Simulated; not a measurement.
# 4 H2O + 1 Mg + 2 Cl in a periodic box: molecular dynamics

Purpose: to see how the packed molecules move, order and perhaps react. The start is relaxed first. Runs: 300 steps of 0.5 fs under a Langevin thermostat at 500 K; 400 steps of 0.75 fs under a Langevin thermostat at 500 K. The molecules were packed at random to 1.493 g/cm³.

All numbers below are computed with an electronic-structure code (DFT PBE+D3(BJ), plane waves, PAW, scalar-relativistic, no spin polarisation).

### Step 1. Starting point

The cell holds 15 atoms (Cl2H8MgO4): a = 5.708 Å, b = 5.708 Å, c = 5.708 Å, α = 90.00°, β = 90.00°, γ = 90.00°.

Structure file:

```xyz
15
Lattice="5.7083 0.0000 0.0000 0.0000 5.7083 0.0000 0.0000 0.0000 5.7083" Properties=species:S:1:pos:R:3 pbc="T T T"
O     3.2790    4.8421    3.2274
H     3.3897    5.1760    2.3250
H     4.1667    4.9027    3.6101
O     1.9426    1.5142    5.0891
H     2.8615    1.4476    4.7901
H     1.8628    2.4282    5.3994
O     0.7841    3.5574    3.0656
H     0.7669    4.3036    2.4484
H     0.5372    2.7962    2.5200
O     5.0893    2.1109    0.3970
H     5.1512    2.6752   -0.3878
H     4.7945    1.2566    0.0486
Mg    2.9641    2.3345    2.2370
Cl    0.5047    5.0172    0.1227
Cl    5.3654    1.1332    3.4903
```

### Step 2. Relaxing the start

Contents of input.yaml:

```yaml
accuracy: low
crystal:
  lattice:
    - [5.708267, 0.0, 0.0]
    - [0.0, 5.708267, 0.0]
    - [0.0, 0.0, 5.708267]
  atoms:
    - { symbol: O, position: [0.5744344, 0.8482647, 0.5653915] }
    - { symbol: H, position: [0.5938193, 0.906759, 0.4072994] }
    - { symbol: H, position: [0.7299403, 0.8588768, 0.6324422] }
    - { symbol: O, position: [0.3403161, 0.2652574, 0.8915334] }
    - { symbol: H, position: [0.5012841, 0.2535955, 0.8391523] }
    - { symbol: H, position: [0.3263351, 0.4253845, 0.9458871] }
    - { symbol: O, position: [0.1373669, 0.6231984, 0.5370509] }
    - { symbol: H, position: [0.1343407, 0.7539271, 0.4289244] }
    - { symbol: H, position: [0.0941123, 0.4898522, 0.4414565] }
    - { symbol: O, position: [0.8915719, 0.3697998, 0.0695411] }
    - { symbol: H, position: [0.9024146, 0.4686485, -0.0679429] }
    - { symbol: H, position: [0.839926, 0.2201343, 0.0085213] }
    - { symbol: Mg, position: [0.5192688, 0.4089733, 0.3918791] }
    - { symbol: Cl, position: [0.0884241, 0.8789414, 0.0214899] }
    - { symbol: Cl, position: [0.9399271, 0.1985189, 0.6114397] }
basis:
  ecutwfc: 420.0
kpoints:
  mp_grid: { grid: [1, 1, 1] }
hamiltonian:
  xc: pbe
  dispersion: d3bj
scf:
  occupations: { method: fermi_dirac, width: 0.05 }
  lower_state_search: "off"
relax:
  f_tol: 0.3
  max_steps: 15
  adjacent_minimum: "off"
```

Run with:

```console
dft run input.yaml --threads 1 --pin off --max-ram 3072MiB --backend cpu --events-out ev --progress --plain --runs-dir out
```

Output, shortened:

```text
Warning: RAYON_NUM_THREADS=1 ignored (pool sized by the plan → 1); use --threads N
[...]
Pseudopotentials: kind: paw
Pseudopotential: O, paw, valence charge 6, recommended cutoff 420 eV (normal), O.paw
Pseudopotential: H, paw, valence charge 1, recommended cutoff 420 eV (normal), H.paw
Pseudopotential: Mg, paw, valence charge 10, recommended cutoff 420 eV (normal), Mg.paw
Pseudopotential: Cl, paw, valence charge 7, recommended cutoff 420 eV (normal), Cl.paw
Functional definition: PBE
[...]
Crystal: 15 atoms, lattice volume = 186.000 Å³
Basis set: ecut = 420 eV, 3695 PW (Γ), exchange–correlation on 80×80×80 points (8 copies of the dense FFT grid, shifted against one another)
Bands: 43, of which v1, the nominal top of the filled ones, is band 28 counted from 1 (27 counted from 0)
Symmetry: 1 space group operations
[...]
WARN: dispersion: an atom stands within reach of a switch of its C6 between two reference coordination numbers of its element: through that C6 alone, e_disp changes by 0.025 eV or more while the distances to its neighbours run over a stretch of 0.05 Å that contains this geometry (sites [...]
relax step   1: F+E_penalty+E_count = -6481.15020327 eV  Δ(F+E_penalty+E_count) = +0.000e0 eV  max|allowed force component| = 1.596e0 eV/Å  Δτ_max = 0.0000 Å  (6 SCF iters, dr2 threshold 1.00e-4 eV, accepted)
[...]
relax step   2: F+E_penalty+E_count = -6482.72284500 eV  Δ(F+E_penalty+E_count) = -1.573e0 eV  max|allowed force component| = 1.711e0 eV/Å  Δτ_max = 0.1974 Å  (6 SCF iters, dr2 threshold 1.00e-4 eV, accepted)
[...]
relax step   3: F+E_penalty+E_count = -6483.92606656 eV  Δ(F+E_penalty+E_count) = -1.203e0 eV  max|allowed force component| = 1.962e0 eV/Å  Δτ_max = 0.1952 Å  (6 SCF iters, dr2 threshold 1.00e-4 eV, accepted)
[...]
```

### Step 3. More of the same log: start relaxed

Output, continued:

```text
relax step   4: F+E_penalty+E_count = -6485.13907370 eV  Δ(F+E_penalty+E_count) = -1.213e0 eV  max|allowed force component| = 1.365e0 eV/Å  Δτ_max = 0.1947 Å  (7 SCF iters, dr2 threshold 1.00e-4 eV, accepted)
preconditioner: auto → Resta (q_TF=auto, 2.234 Å⁻¹)  ε∞=2.7  [insulator: Δε(μ)=2.822 eV  Ē_g=13.070 eV  σ=0.050 eV  W_gap=1.00  n_scr=32 (ndim 8)  ℏωp=17.2 eV  f_vac=0.181  D(μ)=0.00/eV (n_scr^D=0)  ε∞_Penn≈2.7]
relax step   5: F+E_penalty+E_count = -6485.88196893 eV  Δ(F+E_penalty+E_count) = -7.429e-1 eV  max|allowed force component| = 7.598e-1 eV/Å  Δτ_max = 0.1948 Å  (7 SCF iters, dr2 threshold 1.00e-4 eV, accepted)
preconditioner: auto → Resta (q_TF=auto, 2.234 Å⁻¹)  ε∞=2.4  [insulator: Δε(μ)=3.283 eV  Ē_g=15.757 eV  σ=0.050 eV  W_gap=1.00  n_scr=32 (ndim 8)  ℏωp=18.9 eV  f_vac=0.192  D(μ)=0.00/eV (n_scr^D=0)  ε∞_Penn≈2.4]
relax step   6: F+E_penalty+E_count = -6486.33035311 eV  Δ(F+E_penalty+E_count) = -4.484e-1 eV  max|allowed force component| = 7.699e-1 eV/Å  Δτ_max = 0.1919 Å  (6 SCF iters, dr2 threshold 1.00e-4 eV, accepted)
preconditioner: auto → Resta (q_TF=auto, 2.234 Å⁻¹)  ε∞=2.4  [insulator: Δε(μ)=3.667 eV  Ē_g=15.808 eV  σ=0.050 eV  W_gap=1.00  n_scr=32 (ndim 8)  ℏωp=18.9 eV  f_vac=0.197  D(μ)=0.00/eV (n_scr^D=0)  ε∞_Penn≈2.4]
relax step   7: F+E_penalty+E_count = -6486.62931515 eV  Δ(F+E_penalty+E_count) = -2.990e-1 eV  max|allowed force component| = 7.310e-1 eV/Å  Δτ_max = 0.1961 Å  (6 SCF iters, dr2 threshold 1.00e-4 eV, accepted)
preconditioner: auto → Resta (q_TF=auto, 2.234 Å⁻¹)  ε∞=2.4  [insulator: Δε(μ)=4.035 eV  Ē_g=15.851 eV  σ=0.050 eV  W_gap=1.00  n_scr=32 (ndim 8)  ℏωp=18.9 eV  f_vac=0.204  D(μ)=0.00/eV (n_scr^D=0)  ε∞_Penn≈2.4]
relax step   8: F+E_penalty+E_count = -6486.82068001 eV  Δ(F+E_penalty+E_count) = -1.914e-1 eV  max|allowed force component| = 6.907e-1 eV/Å  Δτ_max = 0.1905 Å  (6 SCF iters, dr2 threshold 1.00e-4 eV, accepted)
preconditioner: auto → Resta (q_TF=auto, 2.234 Å⁻¹)  ε∞=2.4  [insulator: Δε(μ)=4.235 eV  Ē_g=15.821 eV  σ=0.050 eV  W_gap=1.00  n_scr=32 (ndim 8)  ℏωp=18.9 eV  f_vac=0.212  D(μ)=0.00/eV (n_scr^D=0)  ε∞_Penn≈2.4]
relax step   9: F+E_penalty+E_count = -6486.95287678 eV  Δ(F+E_penalty+E_count) = -1.322e-1 eV  max|allowed force component| = 1.749e0 eV/Å  Δτ_max = 0.1901 Å  (6 SCF iters, dr2 threshold 1.00e-4 eV, accepted)
preconditioner: auto → Resta (q_TF=auto, 2.234 Å⁻¹)  ε∞=2.4  [insulator: Δε(μ)=4.412 eV  Ē_g=15.924 eV  σ=0.050 eV  W_gap=1.00  n_scr=32 (ndim 8)  ℏωp=18.9 eV  f_vac=0.218  D(μ)=0.00/eV (n_scr^D=0)  ε∞_Penn≈2.4]
relax step  10: F+E_penalty+E_count = -6487.20709332 eV  Δ(F+E_penalty+E_count) = -2.542e-1 eV  max|allowed force component| = 2.036e0 eV/Å  Δτ_max = 0.1941 Å  (6 SCF iters, dr2 threshold 1.00e-4 eV, accepted)
preconditioner: auto → Resta (q_TF=auto, 2.234 Å⁻¹)  ε∞=2.4  [insulator: Δε(μ)=4.496 eV  Ē_g=16.102 eV  σ=0.050 eV  W_gap=1.00  n_scr=32 (ndim 8)  ℏωp=18.9 eV  f_vac=0.224  D(μ)=0.00/eV (n_scr^D=0)  ε∞_Penn≈2.4]
relax step  11: F+E_penalty+E_count = -6487.63074116 eV  Δ(F+E_penalty+E_count) = -4.236e-1 eV  max|allowed force component| = 1.763e0 eV/Å  Δτ_max = 0.1948 Å  (6 SCF iters, dr2 threshold 1.00e-4 eV, accepted)
preconditioner: auto → Resta (q_TF=auto, 2.234 Å⁻¹)  ε∞=2.3  [insulator: Δε(μ)=4.575 eV  Ē_g=16.266 eV  σ=0.050 eV  W_gap=1.00  n_scr=32 (ndim 8)  ℏωp=18.9 eV  f_vac=0.230  D(μ)=0.00/eV (n_scr^D=0)  ε∞_Penn≈2.3]
relax step  12: F+E_penalty+E_count = -6487.91249825 eV  Δ(F+E_penalty+E_count) = -2.818e-1 eV  max|allowed force component| = 1.421e0 eV/Å  Δτ_max = 0.1945 Å  (7 SCF iters, dr2 threshold 1.00e-4 eV, accepted)
preconditioner: auto → Resta (q_TF=auto, 2.234 Å⁻¹)  ε∞=2.3  [insulator: Δε(μ)=4.603 eV  Ē_g=16.269 eV  σ=0.050 eV  W_gap=1.00  n_scr=32 (ndim 8)  ℏωp=18.9 eV  f_vac=0.235  D(μ)=0.00/eV (n_scr^D=0)  ε∞_Penn≈2.3]
relax step  13: F+E_penalty+E_count = -6488.04735799 eV  Δ(F+E_penalty+E_count) = -1.349e-1 eV  max|allowed force component| = 1.046e0 eV/Å  Δτ_max = 0.2000 Å  (6 SCF iters, dr2 threshold 1.00e-4 eV, accepted)
preconditioner: auto → Resta (q_TF=auto, 2.234 Å⁻¹)  ε∞=2.3  [insulator: Δε(μ)=4.885 eV  Ē_g=16.332 eV  σ=0.050 eV  W_gap=1.00  n_scr=32 (ndim 8)  ℏωp=18.9 eV  f_vac=0.240  D(μ)=0.00/eV (n_scr^D=0)  ε∞_Penn≈2.3]
relax step  14: F+E_penalty+E_count = -6488.19305521 eV  Δ(F+E_penalty+E_count) = -1.457e-1 eV  max|allowed force component| = 4.049e-1 eV/Å  Δτ_max = 0.1950 Å  (6 SCF iters, dr2 threshold 1.00e-4 eV, accepted)
preconditioner: auto → Resta (q_TF=auto, 2.234 Å⁻¹)  ε∞=2.3  [insulator: Δε(μ)=4.979 eV  Ē_g=16.336 eV  σ=0.050 eV  W_gap=1.00  n_scr=32 (ndim 8)  ℏωp=18.9 eV  f_vac=0.238  D(μ)=0.00/eV (n_scr^D=0)  ε∞_Penn≈2.3]
[...]
SCF 15 converged in 8 iterations: F = -6488.259742 eV  dr2 = 4.22e-8
relax step  15: F+E_penalty+E_count = -6488.25974215 eV  Δ(F+E_penalty+E_count) = -6.669e-2 eV  max|allowed force component| = 2.133e-1 eV/Å  Δτ_max = 0.2000 Å  (8 SCF iters, accepted)
SCF converged after 8 iterations
Free energy (F): -6488.259742 eV
Harris-Foulkes:  -6488.259742 eV  (|F-HF|=1.37e-8)
Internal energy: -6488.259742 eV  (E = F + TS)
E sigma→0 (E₀):  -6488.259742 eV
Fermi energy:    1.704065 eV
--- Per-component energies (eV) ---
  E_band       = -739.803989
  E_kinetic    = 1214.745127
  E_local      = -5450.552859  (includes V_loc(G=0)·N_el)
  E_nonlocal   = 358.718743
  E_hartree    = 2029.989555
  E_xc         = -609.013219
  E_vxc        = -749.120207  (∫ρ·V_xc dr)
  E_paw        = -2251.012308  (= ΣΔE_a)
  E_vpaw       = -173.574682  (= ΣTr[D̂ρ^β])
  E_aug_tail   = 0.000999  (compensation charges beyond the density's cutoff)
  E_ewald      = -1780.128671
  E_disp       = -1.007109  (pairwise vdW)
  E_smearing   = -0.000000  (= −TS)
  E_closure    = 0.000000  (closes the sum)
  Σ components = -6488.259742   (vs F -6488.259742, Δ=0.00e0)
--- Forces (eV/Å), atoms counted from 1 ---
  atom   1  O      0.09076506    -0.08194763    -0.10012494
  atom   2  H     -0.09815140    -0.01380029     0.14901749
  atom   3  H     -0.01628376     0.01232458    -0.04363661
  atom   4  O      0.00222371     0.11739826     0.21326072
  atom   5  H     -0.08060125     0.02813313    -0.17445006
  atom   6  H      0.10503139    -0.06131130    -0.04613479
  atom   7  O      0.12226612    -0.10004674     0.02833029
  atom   8  H     -0.06110242     0.02909642    -0.04358925
  atom   9  H     -0.08648308    -0.05747167     0.02311076
  atom  10  O      0.02188781    -0.04337998    -0.07161534
  atom  11  H      0.03174336     0.00582879    -0.00359465
  atom  12  H     -0.04198428     0.07673303     0.08942028
  atom  13  Mg     0.01689662     0.04734696     0.05658697
  atom  14  Cl     0.02892271    -0.00237577    -0.06701030
  atom  15  Cl    -0.03512330     0.04353227    -0.00951673
  max |Σ_I F_I| component: 6.01e-5 eV/Å
--- Relaxed structure (15 steps of the walk, 15 accepted, 0 SCFs on fresh bases) ---
  F+E_penalty+E_count = -6488.25974215 eV   max|allowed force component| = 2.133e-1 eV/Å
  atoms:
    - { symbol: O, position: [0.6755272710856679, 0.7897869811280136, 0.4505899194670149] }
    - { symbol: H, position: [0.7872538211463402, 0.8116378727616618, 0.31736651528337645] }
    - { symbol: H, position: [0.7301358850897991, 0.9045055525057387, 0.5695246523139676] }
    - { symbol: O, position: [0.408606465527469, 0.4885266551748684, 0.818863165632417] }
    - { symbol: H, position: [0.4931169485202649, 0.4473638659237367, 0.9648912267548125] }
    - { symbol: H, position: [0.2671879102872001, 0.5778608729841186, 0.8646134417182005] }
    - { symbol: O, position: [0.24276060770463015, 0.43477163078554976, 0.3709245265349674] }
    - { symbol: H, position: [0.168463525689412, 0.559360474486227, 0.27433372305077997] }
    - { symbol: H, position: [0.12037362002768015, 0.3681313510259456, 0.4735673568796737] }
    - { symbol: O, position: [0.6992211992534633, 0.3850357822600826, 0.16994928665202677] }
    - { symbol: H, position: [0.8116656443055486, 0.5078803815081391, 0.10930129842298558] }
    - { symbol: H, position: [0.7598460323731187, 0.23887548808745251, 0.10192026665652412] }
    - { symbol: Mg, position: [0.5672465727584937, 0.4587162719417804, 0.5072214469824783] }
    - { symbol: Cl, position: [0.012845570189229957, 0.7799848192893142, 0.04714161862420322] }
    - { symbol: Cl, position: [0.8692306260416826, 0.21769380013737144, 0.683857455026572] }
```

It took 15 s on 1 thread of an Arm CPU, shared host; peak memory 0.32 GiB.

Relaxation path:

```
step  energy from step 1 (eV/cell)  largest force component (eV/Å)
   1                        0.0000                          1.5959
   2                       -1.5726                          1.7112
   3                       -2.7759                          1.9618
   4                       -3.9889                          1.3646
   5                       -4.7318                          0.7598
   6                       -5.1802                          0.7699
   7                       -5.4791                          0.7310
   8                       -5.6705                          0.6907
   9                       -5.8027                          1.7489
  10                       -6.0569                          2.0362
  11                       -6.4805                          1.7633
  12                       -6.7623                          1.4214
  13                       -6.8972                          1.0463
  14                       -7.0429                          0.4049
  15                       -7.1095                          0.2133
```

Step 1 is the start.

Largest move: O7, 1.56 Å.

### Step 4. Run 1

300 steps of 0.5 fs under a Langevin thermostat at 500 K, from the relaxed start.

Contents of input.yaml:

```yaml
accuracy: low
crystal:
  lattice:
    - [5.708267, 0.0, 0.0]
    - [0.0, 5.708267, 0.0]
    - [0.0, 0.0, 5.708267]
  atoms:
    - { symbol: O, position: [0.67552727, 0.78978698, 0.45058992] }
    - { symbol: H, position: [0.78725382, 0.81163787, 0.31736652] }
    - { symbol: H, position: [0.73013589, 0.90450555, 0.56952465] }
    - { symbol: O, position: [0.40860647, 0.48852666, 0.81886317] }
    - { symbol: H, position: [0.49311695, 0.44736387, 0.96489123] }
    - { symbol: H, position: [0.26718791, 0.57786087, 0.86461344] }
    - { symbol: O, position: [0.24276061, 0.43477163, 0.37092453] }
    - { symbol: H, position: [0.16846353, 0.55936047, 0.27433372] }
    - { symbol: H, position: [0.12037362, 0.36813135, 0.47356736] }
    - { symbol: O, position: [0.6992212, 0.38503578, 0.16994929] }
    - { symbol: H, position: [0.81166564, 0.50788038, 0.1093013] }
    - { symbol: H, position: [0.75984603, 0.23887549, 0.10192027] }
    - { symbol: Mg, position: [0.56724657, 0.45871627, 0.50722145] }
    - { symbol: Cl, position: [0.01284557, 0.77998482, 0.04714162] }
    - { symbol: Cl, position: [0.86923063, 0.2176938, 0.68385746] }
basis:
  ecutwfc: 420.0
kpoints:
  mp_grid: { grid: [1, 1, 1] }
hamiltonian:
  xc: pbe
  dispersion: d3bj
scf:
  occupations: { method: fermi_dirac, width: 0.05 }
  lower_state_search: "off"
md:
  timestep: 0.5
  n_steps: 300
  ensemble: nvt_langevin
  temperature: 500.0
  initial_velocities: maxwell_boltzmann
  seed: 62025
  friction: 0.02
```

Run with:

```console
dft run input.yaml --threads 1 --pin off --max-ram 3072MiB --backend cpu --events-out ev --progress --plain --runs-dir out
```

Output, shortened:

```text
Warning: md: disabling space-group detection — thermal motion breaks the input geometry's symmetry, so no spatial operation reduces the k-mesh or symmetrises the density; time reversal is kept, so that k and −k are solved as one point where they differ and the mesh holds both, and exact [...]
Warning: RAYON_NUM_THREADS=1 ignored (pool sized by the plan → 1); use --threads N
[...]
[... 3 set-up lines as earlier in the session ...]
[...]
md step     4: t =     2.00 fs  T =   354.6 K  F+E_penalty+E_count = -6488.10754359 eV  E_kin = 0.687495 eV  (7 SCF iters)
[...]
md step     8: t =     4.00 fs  T =   353.3 K  F+E_penalty+E_count = -6488.03526909 eV  E_kin = 0.685043 eV  (6 SCF iters)
[...]
md step    12: t =     6.00 fs  T =   349.9 K  F+E_penalty+E_count = -6487.96388206 eV  E_kin = 0.678465 eV  (5 SCF iters)
[...]
md step    14: t =     7.00 fs  T =   362.7 K  F+E_penalty+E_count = -6487.92324554 eV  E_kin = 0.703264 eV  (5 SCF iters)
md step    15: t =     7.50 fs  T =   363.2 K  F+E_penalty+E_count = -6487.90479358 eV  E_kin = 0.704256 eV  (6 SCF iters)
```

### Step 5. The log goes on: dynamics from the start

The log, continued, shortened:

```text
md step    16: t =     8.00 fs  T =   355.3 K  F+E_penalty+E_count = -6487.88337406 eV  E_kin = 0.688807 eV  (5 SCF iters)
[...]
md step    32: t =    16.00 fs  T =   226.9 K  F+E_penalty+E_count = -6487.52690627 eV  E_kin = 0.439847 eV  (6 SCF iters)
[...]
md step    48: t =    24.00 fs  T =   462.6 K  F+E_penalty+E_count = -6487.76296475 eV  E_kin = 0.896969 eV  (6 SCF iters)
[...]
  atom   3  H     -1.01506310    -1.01337209    -1.54541705
  atom   4  O      0.27807087     0.06496069     0.49861427
  atom   5  H     -0.47298601    -0.22845044    -0.69762760
  atom   6  H      0.66350252    -0.12483809     0.03414742
  atom   7  O     -0.03118494    -1.35419803     0.91213036
  atom   8  H     -0.65011818     0.96130634    -0.79335950
[...]
--- MD trajectory: 300 steps, t = 0.0 → 150.0 fs ---
  final state: T = 600.7 K   F+E_penalty+E_count = -6487.69503686 eV   E_kin = 1.164617 eV
```

Wall time 3.6 min (1 thread of an Arm CPU, shared host); peak memory 0.32 GiB.

### Step 6. Frames and traces

One step in 12; energies are changes from step 0; msd is the mean square displacement from the start, the centre of mass held:

```
time (fs)  T (K)  potential energy change (meV/atom)  msd H (Å²)  msd O (Å²)  msd Mg (Å²)  msd Cl (Å²)
      0.0    467                                 0.0       0.000       0.000        0.000        0.000
      6.0    350                                19.7       0.023       0.003        0.001        0.001
     12.0    310                                32.4       0.072       0.008        0.001        0.002
     18.0    312                                45.5       0.083       0.012        0.004        0.006
     24.0    463                                33.1       0.062       0.013        0.009        0.010
     30.0    386                                42.2       0.052       0.016        0.011        0.012
     36.0    417                                36.6       0.053       0.016        0.012        0.014
     42.0    428                                31.7       0.055       0.019        0.012        0.017
     48.0    411                                48.1       0.075       0.024        0.010        0.021
     54.0    527                                37.6       0.068       0.029        0.008        0.025
     60.0    386                                54.6       0.072       0.035        0.004        0.027
     66.0    639                                35.7       0.057       0.036        0.006        0.027
     72.0    549                                32.6       0.060       0.037        0.010        0.026
     78.0    369                                41.4       0.070       0.040        0.017        0.023
     84.0    451                                36.3       0.069       0.048        0.023        0.022
     90.0    345                                42.4       0.062       0.061        0.022        0.020
     96.0    415                                35.4       0.073       0.071        0.017        0.018
    102.0    386                                54.3       0.078       0.077        0.012        0.013
    108.0    526                                47.2       0.083       0.076        0.008        0.008
    114.0    504                                37.1       0.092       0.069        0.007        0.004
    120.0    466                                46.3       0.135       0.062        0.005        0.002
    126.0    331                                47.4       0.145       0.061        0.005        0.003
    132.0    390                                46.4       0.135       0.061        0.007        0.004
    138.0    458                                40.6       0.101       0.059        0.012        0.009
    144.0    454                                51.9       0.094       0.056        0.015        0.016
    150.0    601                                37.6       0.079       0.046        0.018        0.026
```

time (fs), T (K) and a bar:
```
      0.0        467 #################
      6.5        346 ######
     13.0        344 ######
     19.5        283 
     26.0        363 ########
     32.5        372 ########
     39.0        363 ########
     45.5        483 ###################
     52.0        460 #################
     58.5        380 #########
     65.0        582 ############################
     71.5        536 ########################
     78.5        301 ##
     85.0        407 ############
     91.5        342 ######
     98.0        335 #####
    104.5        515 ######################
    111.0        493 ####################
    117.5        441 ###############
    124.0        385 ##########
    130.5        365 ########
    137.0        391 ##########
    143.5        441 ###############
    150.0        601 ##############################
```

Pair distribution over the second half of the run:

```
r (Å)  g H–H  g O–H  g O–O
 0.68   0.00   0.00   0.00
 0.84   0.00   2.34   0.00
 1.00   0.00  19.87   0.00
 1.16   0.00   1.22   0.00
 1.32   0.06   0.00   0.00
 1.48   2.15   0.29   0.00
 1.64   3.00   0.24   0.00
 1.80   0.47   0.18   0.00
 1.96   0.33   0.24   0.00
 2.12   0.71   0.03   0.00
 2.28   1.00   0.00   0.00
 2.44   1.05   0.01   0.62
 2.60   0.72   0.29   1.10
 2.76   0.56   0.82   2.82
```

First peaks of g(r) (not always the tallest), and, where a minimum follows, the mean number of second-named atoms round a first-named one up to the next minimum:

```
pair  peak (Å)  height  minimum (Å)  neighbours
 H–H      1.56     3.7         1.96         1.2
 O–H      1.00    19.9         1.24         2.0
```

Maxima of the velocity power spectrum (cm⁻¹, relative height; resolution about 440 cm⁻¹): 390 (100), 1610 (39), 3220 (35).

(Continued in part 2 of 3.)
